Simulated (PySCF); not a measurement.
# Solver options tried on RbLi

Aim: find out which solver settings change the answer for RbLi.

Method: method and basis as typed in the scripts; program: PySCF 2.14.0.

2 further runs of the same task are left out: 2 that didn't finish.

### Step 1. The starting structure

RbLi: 2 atoms, charge 0, spin multiplicity 1.

Bond lengths: Rb1–Li2 3.011 Å.

### Step 2. The run that the others are compared with

input.py

```python
from pyscf import gto, scf, mp

mol = gto.M(
    atom='Rb 0 0 0; Li 0 0 3.011',
    basis='def2-tzvp',
    ecp={'Rb': 'def2-tzvp'},
    charge=0,
    spin=0,
    verbose=4,
)
mf = scf.RHF(mol)
mf.kernel()
mp.MP2(mf).kernel()
mf.dip_moment()
print('orbital energies (hartree):', mf.mo_energy[..., max(0, mol.nelec[1]-3):mol.nelec[0]+3].round(4))
```

Command:

```sh
> OMP_NUM_THREADS=1 python input.py
```

The log of this run is left out.

In short: E(SCF) = -31.224604 Eh, 9 cycles, E(MP2) − E(SCF) = -0.11804 Eh, μ = 4.45 D (of the SCF density).

The bond length is a typed value, not an optimised one.

### Step 3. Initial guess hcore

Edit 1 changes initial guess: minao → hcore.

input.py, as its differences from that of step 2:

```diff
@@ -11,2 +11,3 @@
 mf = scf.RHF(mol)
+mf.init_guess = 'hcore'
 mf.kernel()
```

Command:

```sh
> OMP_NUM_THREADS=1 python input.py
```

Log (excerpt; [...] marks lines left out):

```text
[lines on the frontier levels of each cycle are left out]
PySCF version 2.14.0

[INPUT] verbose = 4
[INPUT] num. atoms = 2
[INPUT] num. electrons = 12
[INPUT] charge = 0
[INPUT] spin (= nelec alpha-beta = 2S) = 0
[INPUT] symmetry False subgroup None
[INPUT] Mole.unit = angstrom
[INPUT] Symbol           X                Y                Z      unit          X                Y                Z       unit  Magmom
[INPUT]  1 Rb     0.000000000000   0.000000000000   0.000000000000 AA    0.000000000000   0.000000000000   0.000000000000 Bohr   0.0
[INPUT]  2 Li     0.000000000000   0.000000000000   3.011000000000 AA    0.000000000000   0.000000000000   5.689965361065 Bohr   0.0

nuclear repulsion = 4.74519584684158
number of shells = 21
number of NR pGTOs = 63
number of NR cGTOs = 47
basis = def2-tzvp
ecp = {'Rb': 'def2-tzvp'}

******** <class 'pyscf.scf.hf.RHF'> ********
method = RHF
initial guess = hcore
damping factor = 0
level_shift factor = 0
DIIS = <class 'pyscf.scf.diis.CDIIS'>
diis_start_cycle = 1
diis_space = 8
diis_damp = 0
SCF conv_tol = 1e-09
SCF conv_tol_grad = None
SCF max_cycles = 50
direct_scf = True
direct_scf_tol = 1e-13
Set gradient conv threshold to 3.16228e-05
Initial guess from hcore.
init E= -29.0518913438526
cycle= 1 E= -30.9576774419172  delta_E= -1.91  |g|= 0.623  |ddm|= 10.5
cycle= 2 E= -31.2136045971  delta_E= -0.256  |g|= 0.144  |ddm|= 2.18
cycle= 3 E= -31.2231316759206  delta_E= -0.00953  |g|= 0.033  |ddm|= 0.419
cycle= 4 E= -31.2245158013349  delta_E= -0.00138  |g|= 0.00698  |ddm|= 0.205
cycle= 5 E= -31.2246005204623  delta_E= -8.47e-05  |g|= 0.00142  |ddm|= 0.0502
cycle= 6 E= -31.2246042190053  delta_E= -3.7e-06  |g|= 0.000411  |ddm|= 0.00789
cycle= 7 E= -31.2246044484597  delta_E= -2.29e-07  |g|= 6.38e-05  |ddm|= 0.00216
cycle= 8 E= -31.2246044583569  delta_E= -9.9e-09  |g|= 1.43e-05  |ddm|= 0.00117
cycle= 9 E= -31.2246044590829  delta_E= -7.26e-10  |g|= 2.99e-06  |ddm|= 0.000299
Extra cycle  E= -31.2246044591071  delta_E= -2.42e-11  |g|= 1.37e-06  |ddm|= 2.32e-05
converged SCF energy = -31.2246044591071

******** <class 'pyscf.mp.mp2.RMP2'> ********
nocc = 6, nmo = 47
E(RMP2) = -31.342643560046  E_corr = -0.118039100938868
E(SCS-RMP2) = -31.3469584827541  E_corr = -0.122354023646998
E_corr(same-spin) = -0.0222610355534353
E_corr(oppo-spin) = -0.095778065385433
Dipole moment(X, Y, Z, Debye): -0.00000, -0.00000, -4.45206
orbital energies (hartree): [-0.8104 -0.8104 -0.1539  0.0028  0.0205  0.0205]
```

It took 0.91 s on 1 thread of Intel Xeon 6975P-C, shared host.

Result: E(SCF) = -31.224604 Eh (no change), 9 cycles, E(MP2) − E(SCF) = -0.11804 Eh, μ = 4.45 D (of the SCF density).

### Step 4. Smearing width 0.001 hartree

Edit 2 changes smearing width: none → 0.001 hartree; step after the SCF: mp2 → none.

input.py, as its differences from that of step 2:

```diff
@@ -1,2 +1,2 @@
-from pyscf import gto, scf, mp
+from pyscf import gto, scf
 
@@ -11,4 +11,4 @@
 mf = scf.RHF(mol)
+mf = scf.addons.smearing_(mf, sigma=0.001, method='fermi')
 mf.kernel()
-mp.MP2(mf).kernel()
 mf.dip_moment()
```

Command:

```sh
> OMP_NUM_THREADS=1 python input.py
```

Log:

```text
PySCF version 2.14.0

[INPUT] verbose = 4
[INPUT] num. atoms = 2
[INPUT] num. electrons = 12
[INPUT] charge = 0
[INPUT] spin (= nelec alpha-beta = 2S) = 0
[INPUT] symmetry False subgroup None
[INPUT] Mole.unit = angstrom
[INPUT] Symbol           X                Y                Z      unit          X                Y                Z       unit  Magmom
[INPUT]  1 Rb     0.000000000000   0.000000000000   0.000000000000 AA    0.000000000000   0.000000000000   0.000000000000 Bohr   0.0
[INPUT]  2 Li     0.000000000000   0.000000000000   3.011000000000 AA    0.000000000000   0.000000000000   5.689965361065 Bohr   0.0

nuclear repulsion = 4.74519584684158
number of shells = 21
number of NR pGTOs = 63
number of NR cGTOs = 47
basis = def2-tzvp
ecp = {'Rb': 'def2-tzvp'}

******** <class 'pyscf.scf.smearing.SmearingRHF'> ********
method = SmearingRHF
initial guess = minao
damping factor = 0
level_shift factor = 0
DIIS = <class 'pyscf.scf.diis.CDIIS'>
diis_start_cycle = 1
diis_space = 8
diis_damp = 0
SCF conv_tol = 1e-09
SCF conv_tol_grad = None
SCF max_cycles = 50
direct_scf = True
direct_scf_tol = 1e-13
Set gradient conv threshold to 3.16228e-05
Initial guess from minao.
init E= -28.4312756381518
    sigma = 0.001  Optimized mu = -0.178061906518  entropy = -0
    Total E(T) = -31.2095389461705  Free energy = -31.2095389461705  E0 = -31.2095389461705
cycle= 1 E= -31.2095389461705  delta_E= -2.78  |g|= 0.268  |ddm|=  2.2
    sigma = 0.001  Optimized mu = -0.106709601828  entropy = -0
    Total E(T) = -31.2240078125247  Free energy = -31.2240078125247  E0 = -31.2240078125247
cycle= 2 E= -31.2240078125247  delta_E= -0.0145  |g|= 0.0383  |ddm|= 0.594
    sigma = 0.001  Optimized mu = -0.0620160922624  entropy = -0
    Total E(T) = -31.2245117578918  Free energy = -31.2245117578918  E0 = -31.2245117578918
cycle= 3 E= -31.2245117578918  delta_E= -0.000504  |g|= 0.00666  |ddm|= 0.147
    sigma = 0.001  Optimized mu = -0.118474464975  entropy = 3.22857351596e-14
    Total E(T) = -31.224584692986  Free energy = -31.224584692986  E0 = -31.224584692986
cycle= 4 E= -31.224584692986  delta_E= -7.29e-05  |g|= 0.00232  |ddm|= 0.0501
    sigma = 0.001  Optimized mu = -0.118526564295  entropy = 3.22857351596e-14
    Total E(T) = -31.2246035836664  Free energy = -31.2246035836664  E0 = -31.2246035836664
cycle= 5 E= -31.2246035836664  delta_E= -1.89e-05  |g|= 0.000634  |ddm|= 0.0334
    sigma = 0.001  Optimized mu = -0.118294627862  entropy = 1.64506867635e-14
    Total E(T) = -31.2246044266741  Free energy = -31.2246044266741  E0 = -31.2246044266741
cycle= 6 E= -31.2246044266741  delta_E= -8.43e-07  |g|= 9.16e-05  |ddm|= 0.00784
    sigma = 0.001  Optimized mu = -0.118254375901  entropy = 1.64506867635e-14
    Total E(T) = -31.2246044561996  Free energy = -31.2246044561996  E0 = -31.2246044561996
cycle= 7 E= -31.2246044561996  delta_E= -2.95e-08  |g|= 2.62e-05  |ddm|= 0.00178
    sigma = 0.001  Optimized mu = -0.118231129854  entropy = 1.64506867635e-14
    Total E(T) = -31.2246044590949  Free energy = -31.2246044590949  E0 = -31.2246044590949
cycle= 8 E= -31.2246044590949  delta_E= -2.9e-09  |g|= 3.68e-06  |ddm|= 0.000529
    sigma = 0.001  Optimized mu = -0.118232111751  entropy = 1.64506867635e-14
    Total E(T) = -31.2246044591137  Free energy = -31.2246044591137  E0 = -31.2246044591137
cycle= 9 E= -31.2246044591137  delta_E= -1.89e-11  |g|= 5.33e-07  |ddm|= 5.41e-05
    sigma = 0.001  Optimized mu = -0.118231721645  entropy = 1.64506867635e-14
    Total E(T) = -31.2246044591143  Free energy = -31.2246044591143  E0 = -31.2246044591143
Extra cycle  E= -31.2246044591143  delta_E= -5.83e-13  |g|= 1.31e-07  |ddm|= 1.07e-05
converged SCF energy = -31.2246044591143
Dipole moment(X, Y, Z, Debye): -0.00000, -0.00000, -4.45222
orbital energies (hartree): [-0.8104 -0.8104 -0.1539  0.0028  0.0205  0.0205]
```

Run time: 1.4 s. Hardware: 1 thread of Intel Xeon 6975P-C, shared host.

Outcome: E(SCF) = -31.224604 Eh (no change), 9 cycles, μ = 4.45 D.

The energy is that at the smeared occupations, without the entropy term.

### Step 5. DIIS space 4

Edit 3 changes DIIS space: default → 4.

input.py, as its differences from that of step 2:

```diff
@@ -11,2 +11,3 @@
 mf = scf.RHF(mol)
+mf.diis_space = 4
 mf.kernel()
```

Command:

```sh
> OMP_NUM_THREADS=1 python input.py
```

Log (excerpt; [...] marks lines left out):

```text
[lines on the frontier levels of each cycle are left out]
PySCF version 2.14.0

[INPUT] verbose = 4
[INPUT] num. atoms = 2
[INPUT] num. electrons = 12
[INPUT] charge = 0
[INPUT] spin (= nelec alpha-beta = 2S) = 0
[INPUT] symmetry False subgroup None
[INPUT] Mole.unit = angstrom
[INPUT] Symbol           X                Y                Z      unit          X                Y                Z       unit  Magmom
[INPUT]  1 Rb     0.000000000000   0.000000000000   0.000000000000 AA    0.000000000000   0.000000000000   0.000000000000 Bohr   0.0
[INPUT]  2 Li     0.000000000000   0.000000000000   3.011000000000 AA    0.000000000000   0.000000000000   5.689965361065 Bohr   0.0

nuclear repulsion = 4.74519584684158
number of shells = 21
number of NR pGTOs = 63
number of NR cGTOs = 47
basis = def2-tzvp
ecp = {'Rb': 'def2-tzvp'}

******** <class 'pyscf.scf.hf.RHF'> ********
method = RHF
initial guess = minao
damping factor = 0
level_shift factor = 0
DIIS = <class 'pyscf.scf.diis.CDIIS'>
diis_start_cycle = 1
diis_space = 4
diis_damp = 0
SCF conv_tol = 1e-09
SCF conv_tol_grad = None
SCF max_cycles = 50
direct_scf = True
direct_scf_tol = 1e-13
Set gradient conv threshold to 3.16228e-05
Initial guess from minao.
init E= -28.4312756381518
cycle= 1 E= -31.2095389461705  delta_E= -2.78  |g|= 0.338  |ddm|=  2.2
cycle= 2 E= -31.2240078125247  delta_E= -0.0145  |g|= 0.0305  |ddm|= 0.594
cycle= 3 E= -31.2245117578918  delta_E= -0.000504  |g|= 0.00616  |ddm|= 0.147
cycle= 4 E= -31.224584692986  delta_E= -7.29e-05  |g|= 0.00242  |ddm|= 0.0501
cycle= 5 E= -31.2246035836663  delta_E= -1.89e-05  |g|= 0.000587  |ddm|= 0.0334
cycle= 6 E= -31.2246044273657  delta_E= -8.44e-07  |g|= 0.000104  |ddm|= 0.00786
cycle= 7 E= -31.2246044555362  delta_E= -2.82e-08  |g|= 3.91e-05  |ddm|= 0.00167
cycle= 8 E= -31.2246044589892  delta_E= -3.45e-09  |g|= 8.37e-06  |ddm|= 0.000543
cycle= 9 E= -31.2246044591116  delta_E= -1.22e-10  |g|= 1.37e-06  |ddm|= 7.73e-05
Extra cycle  E= -31.2246044591139  delta_E= -2.22e-12  |g|= 4.71e-07  |ddm|= 1.64e-05
converged SCF energy = -31.2246044591139

******** <class 'pyscf.mp.mp2.RMP2'> ********
nocc = 6, nmo = 47
E(RMP2) = -31.3426434747569  E_corr = -0.118039015643084
E(SCS-RMP2) = -31.3469584088534  E_corr = -0.122353949739567
E_corr(same-spin) = -0.0222610027293842
E_corr(oppo-spin) = -0.0957780129136995
Dipole moment(X, Y, Z, Debye): -0.00000, -0.00000, -4.45219
orbital energies (hartree): [-0.8104 -0.8104 -0.1539  0.0028  0.0205  0.0205]
```

Run time: 1.3 s. Hardware: 1 thread of Intel Xeon 6975P-C, shared host.

This run: E(SCF) = -31.224604 Eh (no change), 9 cycles, E(MP2) − E(SCF) = -0.11804 Eh, μ = 4.45 D (of the SCF density).

### Step 6. Smearing width 0.01 hartree

Edit 4 changes smearing width: none → 0.01 hartree; step after the SCF: mp2 → none.

input.py, as its differences from that of step 2:

```diff
@@ -1,2 +1,2 @@
-from pyscf import gto, scf, mp
+from pyscf import gto, scf
 
@@ -11,4 +11,4 @@
 mf = scf.RHF(mol)
+mf = scf.addons.smearing_(mf, sigma=0.01, method='fermi')
 mf.kernel()
-mp.MP2(mf).kernel()
 mf.dip_moment()
```

Command:

```sh
> OMP_NUM_THREADS=1 python input.py
```

Log:

```text
PySCF version 2.14.0

[INPUT] verbose = 4
[INPUT] num. atoms = 2
[INPUT] num. electrons = 12
[INPUT] charge = 0
[INPUT] spin (= nelec alpha-beta = 2S) = 0
[INPUT] symmetry False subgroup None
[INPUT] Mole.unit = angstrom
[INPUT] Symbol           X                Y                Z      unit          X                Y                Z       unit  Magmom
[INPUT]  1 Rb     0.000000000000   0.000000000000   0.000000000000 AA    0.000000000000   0.000000000000   0.000000000000 Bohr   0.0
[INPUT]  2 Li     0.000000000000   0.000000000000   3.011000000000 AA    0.000000000000   0.000000000000   5.689965361065 Bohr   0.0

nuclear repulsion = 4.74519584684158
number of shells = 21
number of NR pGTOs = 63
number of NR cGTOs = 47
basis = def2-tzvp
ecp = {'Rb': 'def2-tzvp'}

******** <class 'pyscf.scf.smearing.SmearingRHF'> ********
method = SmearingRHF
initial guess = minao
damping factor = 0
level_shift factor = 0
DIIS = <class 'pyscf.scf.diis.CDIIS'>
diis_start_cycle = 1
diis_space = 8
diis_damp = 0
SCF conv_tol = 1e-09
SCF conv_tol_grad = None
SCF max_cycles = 50
direct_scf = True
direct_scf_tol = 1e-13
Set gradient conv threshold to 3.16228e-05
Initial guess from minao.
init E= -28.4312756381518
    sigma = 0.01  Optimized mu = -0.157125245369  entropy = 0.0421430485471
    Total E(T) = -31.2090746319527  Free energy = -31.2094960624382  E0 = -31.2092853471954
cycle= 1 E= -31.2090746319527  delta_E= -2.78  |g|= 0.268  |ddm|=  2.2
    sigma = 0.01  Optimized mu = -0.0717818763163  entropy = 0.0198023684466
    Total E(T) = -31.2238322141907  Free energy = -31.2240302378752  E0 = -31.223931226033
cycle= 2 E= -31.2238322141907  delta_E= -0.0148  |g|= 0.0383  |ddm|= 0.595
    sigma = 0.01  Optimized mu = -0.0772288860922  entropy = 0.0167349566042
    Total E(T) = -31.2243644461472  Free energy = -31.2245317957133  E0 = -31.2244481209303
cycle= 3 E= -31.2243644461472  delta_E= -0.000532  |g|= 0.0066  |ddm|= 0.146
    sigma = 0.01  Optimized mu = -0.0773377828945  entropy = 0.0178778320326
    Total E(T) = -31.2244257210242  Free energy = -31.2246044993446  E0 = -31.2245151101844
cycle= 4 E= -31.2244257210242  delta_E= -6.13e-05  |g|= 0.0023  |ddm|= 0.05
    sigma = 0.01  Optimized mu = -0.0777821916597  entropy = 0.0181139631649
    Total E(T) = -31.22444218984  Free energy = -31.2246233294717  E0 = -31.2245327596559
cycle= 5 E= -31.22444218984  delta_E= -1.65e-05  |g|= 0.000639  |ddm|= 0.0333
    sigma = 0.01  Optimized mu = -0.0777985954483  entropy = 0.0182715631747
    Total E(T) = -31.2244414575525  Free energy = -31.2246241731843  E0 = -31.2245328153684
cycle= 6 E= -31.2244414575525  delta_E= 7.32e-07  |g|= 9.13e-05  |ddm|= 0.00781
    sigma = 0.01  Optimized mu = -0.0777800062559  entropy = 0.0182770133175
    Total E(T) = -31.2244414326268  Free energy = -31.22462420276  E0 = -31.2245328176934
cycle= 7 E= -31.2244414326268  delta_E= 2.49e-08  |g|= 2.64e-05  |ddm|= 0.00177
    sigma = 0.01  Optimized mu = -0.0777737357826  entropy = 0.0182788758804
    Total E(T) = -31.2244414168985  Free energy = -31.2246242056573  E0 = -31.2245328112779
cycle= 8 E= -31.2244414168985  delta_E= 1.57e-08  |g|= 3.69e-06  |ddm|= 0.000529
    sigma = 0.01  Optimized mu = -0.0777732101766  entropy = 0.0182787417771
    Total E(T) = -31.2244414182586  Free energy = -31.2246242056764  E0 = -31.2245328119675
cycle= 9 E= -31.2244414182586  delta_E= -1.36e-09  |g|= 5.17e-07  |ddm|= 5.38e-05
    sigma = 0.01  Optimized mu = -0.0777731771869  entropy = 0.0182787141778
    Total E(T) = -31.2244414185352  Free energy = -31.224624205677  E0 = -31.2245328121061
cycle= 10 E= -31.2244414185352  delta_E= -2.77e-10  |g|= 5.39e-08  |ddm|= 1.46e-05
    sigma = 0.01  Optimized mu = -0.0777731734725  entropy = 0.0182787177334
    Total E(T) = -31.2244414184997  Free energy = -31.224624205677  E0 = -31.2245328120883
Extra cycle  E= -31.2244414184997  delta_E= 3.55e-11  |g|= 1.96e-08  |ddm|= 1.13e-06
converged SCF energy = -31.2244414184997
Dipole moment(X, Y, Z, Debye): -0.00000, -0.00000, -4.44251
orbital energies (hartree): [-0.8105 -0.8105 -0.1539  0.0028  0.0205  0.0205]
```

Wall time 1 s (1 thread of Intel Xeon 6975P-C, shared host).

Result: E(SCF) = -31.224441 Eh (+0.0044 eV from the base), 10 cycles, μ = 4.44 D.

The energy is that at the smeared occupations, without the entropy term.

### Step 7. Cycle limit 200

Edit 5 changes cycle limit: 50 → 200.

input.py, as its differences from that of step 2:

```diff
@@ -11,2 +11,3 @@
 mf = scf.RHF(mol)
+mf.max_cycle = 200
 mf.kernel()
```

Command:

```sh
> OMP_NUM_THREADS=1 python input.py
```

Log (excerpt; [...] marks lines left out):

```text
[lines on the frontier levels of each cycle are left out]
PySCF version 2.14.0

[INPUT] verbose = 4
[INPUT] num. atoms = 2
[INPUT] num. electrons = 12
[INPUT] charge = 0
[INPUT] spin (= nelec alpha-beta = 2S) = 0
[INPUT] symmetry False subgroup None
[INPUT] Mole.unit = angstrom
[INPUT] Symbol           X                Y                Z      unit          X                Y                Z       unit  Magmom
[INPUT]  1 Rb     0.000000000000   0.000000000000   0.000000000000 AA    0.000000000000   0.000000000000   0.000000000000 Bohr   0.0
[INPUT]  2 Li     0.000000000000   0.000000000000   3.011000000000 AA    0.000000000000   0.000000000000   5.689965361065 Bohr   0.0

nuclear repulsion = 4.74519584684158
number of shells = 21
number of NR pGTOs = 63
number of NR cGTOs = 47
basis = def2-tzvp
ecp = {'Rb': 'def2-tzvp'}

******** <class 'pyscf.scf.hf.RHF'> ********
method = RHF
initial guess = minao
damping factor = 0
level_shift factor = 0
DIIS = <class 'pyscf.scf.diis.CDIIS'>
diis_start_cycle = 1
diis_space = 8
diis_damp = 0
SCF conv_tol = 1e-09
SCF conv_tol_grad = None
SCF max_cycles = 200
direct_scf = True
direct_scf_tol = 1e-13
Set gradient conv threshold to 3.16228e-05
Initial guess from minao.
init E= -28.4312756381518
cycle= 1 E= -31.2095389461705  delta_E= -2.78  |g|= 0.338  |ddm|=  2.2
cycle= 2 E= -31.2240078125247  delta_E= -0.0145  |g|= 0.0305  |ddm|= 0.594
cycle= 3 E= -31.2245117578918  delta_E= -0.000504  |g|= 0.00616  |ddm|= 0.147
cycle= 4 E= -31.224584692986  delta_E= -7.29e-05  |g|= 0.00242  |ddm|= 0.0501
cycle= 5 E= -31.2246035836663  delta_E= -1.89e-05  |g|= 0.000587  |ddm|= 0.0334
cycle= 6 E= -31.2246044266741  delta_E= -8.43e-07  |g|= 0.000105  |ddm|= 0.00784
cycle= 7 E= -31.2246044561996  delta_E= -2.95e-08  |g|= 3.6e-05  |ddm|= 0.00178
cycle= 8 E= -31.2246044590948  delta_E= -2.9e-09  |g|= 3.02e-06  |ddm|= 0.000529
cycle= 9 E= -31.2246044591137  delta_E= -1.9e-11  |g|= 5.99e-07  |ddm|= 5.41e-05
Extra cycle  E= -31.2246044591143  delta_E= -5.61e-13  |g|= 1.98e-07  |ddm|= 1.07e-05
converged SCF energy = -31.2246044591143

******** <class 'pyscf.mp.mp2.RMP2'> ********
nocc = 6, nmo = 47
E(RMP2) = -31.3426434507149  E_corr = -0.118038991600571
E(SCS-RMP2) = -31.3469583876086  E_corr = -0.122353928494326
E_corr(same-spin) = -0.0222609939534903
E_corr(oppo-spin) = -0.0957779976470802
Dipole moment(X, Y, Z, Debye):  0.00000, -0.00000, -4.45222
orbital energies (hartree): [-0.8104 -0.8104 -0.1539  0.0028  0.0205  0.0205]
```

It took 1.6 s on 1 thread of Intel Xeon 6975P-C, shared host.

Outcome: E(SCF) = -31.224604 Eh (no change), 9 cycles, E(MP2) − E(SCF) = -0.11804 Eh, μ = 4.45 D (of the SCF density).

### Step 8. Comparison

| run | E(SCF) (hartree) | from base (eV) | cycles | gap (eV) | SCF dipole (D) | after the SCF |
| --- | --- | --- | --- | --- | --- | --- |
| base | -31.224604 | 0 | 9 | 4.26 | 4.45 | MP2 correlation -3.212 eV |
| initial guess hcore | -31.224604 | 0.0000 | 9 | 4.26 | 4.45 | MP2 correlation -3.212 eV |
| smearing width 0.001 hartree | -31.224604 | 0.0000 | 9 | n/a | 4.45 | n/a |
| DIIS space 4 | -31.224604 | 0.0000 | 9 | 4.26 | 4.45 | MP2 correlation -3.212 eV |
| smearing width 0.01 hartree | -31.224441 | +0.0044 | 10 | n/a | 4.44 | n/a |
| cycle limit 200 | -31.224604 | 0.0000 | 9 | 4.26 | 4.45 | MP2 correlation -3.212 eV |

Wall time on 1 thread of Intel Xeon 6975P-C, shared host, start-up included: base 1.3 s; initial guess hcore 0.91 s; smearing width 0.001 hartree 1.4 s; DIIS space 4 1.3 s; smearing width 0.01 hartree 1 s; cycle limit 200 1.6 s.

Distance from each run's final energy (log10 hartree) by cycle:

| run | cycle 1 | cycle 2 | cycle 3 | cycle 5 | cycle 8 | cycle 12 |
| --- | --- | --- | --- | --- | --- | --- |
| base | -1.8 | -3.2 | -4.0 | -6.1 | -10.7 | done |
| initial guess hcore | -0.6 | -2.0 | -2.8 | -5.4 | -9.1 | done |
| smearing width 0.001 hartree | -1.8 | -3.2 | -4.0 | -6.1 | -10.7 | done |
| DIIS space 4 | -1.8 | -3.2 | -4.0 | -6.1 | -9.9 | done |
| smearing width 0.01 hartree | -1.8 | -3.2 | -4.1 | -6.1 | -8.8 | done |
| cycle limit 200 | -1.8 | -3.2 | -4.0 | -6.1 | -10.7 | done |

**Reading.** The SCF energy stays the same, to the digits that matter, with initial guess hcore or smearing width 0.001 hartree or DIIS space 4 or cycle limit 200. 
